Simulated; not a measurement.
# CaN: the cost of one run

Program: an electronic-structure code through its Python package. Level of theory: B3LYP/def2-TZVP. These are calculated values, not measurements.

## Step 1: The system

Bond lengths: Ca1–N2 2.245 Å.

The script holds or builds the structure itself.

## Step 2: The code

states.py reads:

```python
'''Restricted and unrestricted solutions of CaN, stretched and not.'''

import logging
import sys

import dft as az
import numpy as np

logging.basicConfig(stream=sys.stdout, format='[%(levelname)s] %(message)s')
log = logging.getLogger('dft_job')
log.setLevel(logging.INFO)

geometry_ang = [
    ('Ca', [0.0, 0.0, 0.0]),
    ('N', [0.0, 0.0, 2.245]),
]
molecule = az.Crystal.molecule()
for symbol, xyz in geometry_ang:
    molecule = molecule.atom(symbol, xyz)
symbols = [site.symbol for site in molecule.cartesian_sites]

start = np.array([site.position_ang for site in molecule.cartesian_sites])
for factor in [1.0, 1.3]:
    xyz = (start - start.mean(axis=0)) * factor
    scaled = az.Crystal.molecule()
    for symbol, place in zip(symbols, xyz):
        scaled = scaled.atom(symbol, place.tolist())
    calculation = (
        scaled.calculation()
        .basis(gaussian='def2-TZVP')
        .functional('b3lyp')
        .spin('collinear', total=1)
    )
    for search in ('off', 'standard'):
        try:
            rep = calculation.scf(lower_state_search=search).run(threads=1, backend='cpu').report
        except az.DftError as error:
            log.info(f'x{factor} search {search}: {type(error).__name__}')
            continue
        state = rep['mean_field']['state']
        log.info(f'all distances x{factor}, search {search:8s} E = {rep["free_energy_ev"]:.5f} eV  <S^2> = {abs(state["spin_squared"]):.3f}  other states met: {len(rep["mean_field"]["others"])}')
```

## Step 3: Running it

Launch:

```bash
$ python states.py
```

What time and memory should one allow on 1 thread of Arm Neoverse V1, shared host?

About 42 s, with a peak of 0.24 GiB.
